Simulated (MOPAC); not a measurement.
# How the settings of MOPAC move a run on In₂PN

Simulated with MOPAC 23.2.5. This is a test of settings. The cell was built from a prototype and was relaxed with r2SCAN in plane waves (unnamed code). It may be hypothetical. All runs are without spin polarisation.

It is trigonal, P3m1 (No. 156); conventional cell a = 3.842 Å, c = 6.376 Å, 20.37 Å³ an atom. N has 4 In at 2.17–2.29 Å; P has 4 In at 2.46–2.55 Å; In has 1 N at 2.17 Å and 3 P at 2.46 Å; In has 3 N at 2.29 Å and 1 P at 2.55 Å.

The base run uses PM7 on a cluster of 72 atoms.

```
PM7 1SCF GRADIENTS AUX(PRECISION=6) THREADS=1
crystal as a cluster of 3x3x2 conventional cells

N 1.920915 1 1.109041 1 0.011124 1
P -0.000000 1 2.218082 1 3.147824 1
In 1.920915 1 1.109041 1 4.215742 1
In -0.000000 1 2.218082 1 0.594862 1
N 1.920915 1 1.109041 1 6.386766 1
P -0.000000 1 2.218082 1 9.523465 1
In 1.920915 1 1.109041 1 10.591384 1
In -0.000000 1 2.218082 1 6.970504 1
N -0.000000 1 4.436163 1 0.011124 1
P -1.920915 1 5.545204 1 3.147824 1
In -0.000000 1 4.436163 1 4.215742 1
In -1.920915 1 5.545204 1 0.594862 1
N -0.000000 1 4.436163 1 6.386766 1
P -1.920915 1 5.545204 1 9.523465 1
In -0.000000 1 4.436163 1 10.591384 1
In -1.920915 1 5.545204 1 6.970504 1
N -1.920915 1 7.763286 1 0.011124 1
P -3.841830 1 8.872326 1 3.147824 1
In -1.920915 1 7.763286 1 4.215742 1
In -3.841830 1 8.872326 1 0.594862 1
N -1.920915 1 7.763286 1 6.386766 1
P -3.841830 1 8.872326 1 9.523465 1
In -1.920915 1 7.763286 1 10.591384 1
[... 35 lines left out ...]
In 7.683660 1 4.436163 1 4.215742 1
In 5.762745 1 5.545204 1 0.594862 1
N 7.683660 1 4.436163 1 6.386766 1
P 5.762745 1 5.545204 1 9.523465 1
In 7.683660 1 4.436163 1 10.591384 1
In 5.762745 1 5.545204 1 6.970504 1
N 5.762745 1 7.763286 1 0.011124 1
P 3.841830 1 8.872326 1 3.147824 1
In 5.762745 1 7.763286 1 4.215742 1
In 3.841830 1 8.872326 1 0.594862 1
N 5.762745 1 7.763286 1 6.386766 1
P 3.841830 1 8.872326 1 9.523465 1
In 5.762745 1 7.763286 1 10.591384 1
In 3.841830 1 8.872326 1 6.970504 1
Tv 11.525490 1 0.000000 1 0.000000 1
Tv -5.762745 1 9.981367 1 0.000000 1
Tv 0.000000 1 0.000000 1 12.751284 1
```

Command: `mopac run.mop`. It took 4.5 s on 1 thread of Arm Neoverse V1, on a shared host, peak memory 0.04 GiB.

It converged with a gap of 6.69 eV. MOPAC's gap is a Hartree-Fock orbital gap, usually far wider than a measured one, and its energy is the heat of formation.

Each further run moved one setting: CUTOFP (reach of the lattice sums in Å); method (Hamiltonian); ITRY (limit on SCF cycles); cluster (size of the cluster in conventional cells). Changes are from the base run, which isn't itself converged in every setting; energies of another Hamiltonian, functional, basis or charge aren't compared.

```csv
setting,how it ended,gap change (eV),energy change (meV/atom),time (s)
CUTOFP = 40,converged,0.01,-3.7,5.6
method = PM6-D3H4,converged,-0.05,–,4.7
method = PM6-ORG,refused,–,–,0.05
method = RM1,refused,–,–,0.05
ITRY = 3 (poor on purpose),not converged,–,–,0.91
cluster = 1x1x1 (poor on purpose),refused,–,–,0.04
```

With method = PM6-ORG nothing was computed: the Hamiltonian has no parameters for an element here. With method = RM1 nothing was computed: the Hamiltonian has no parameters for an element here. With ITRY = 3 the cycle ended unconverged. With cluster = 1x1x1 nothing was computed: the program stopped at its input check.

The end of the log, shortened, for method = PM6-ORG:

```
    T2 =    -5.7627450      9.9813670      0.0000000
    T3 =     0.0000000      0.0000000     12.7512840
          CARTESIAN COORDINATES
    NO.       ATOM           X           Y           Z
          DATA ARE NOT AVAILABLE FOR ELEMENT NO. 49
          Parameters for some elements are missing
           Empirical Formula: N18 P18 In36  =    72 atoms
 *     Error and normal termination messages reported in this calculation     *
 * Parameters for some elements are missing                                   *
 * JOB ENDED NORMALLY                                                         *
 TOTAL JOB TIME:             0.00 SECONDS
 == MOPAC DONE ==
```

Spin-orbit coupling is left out.
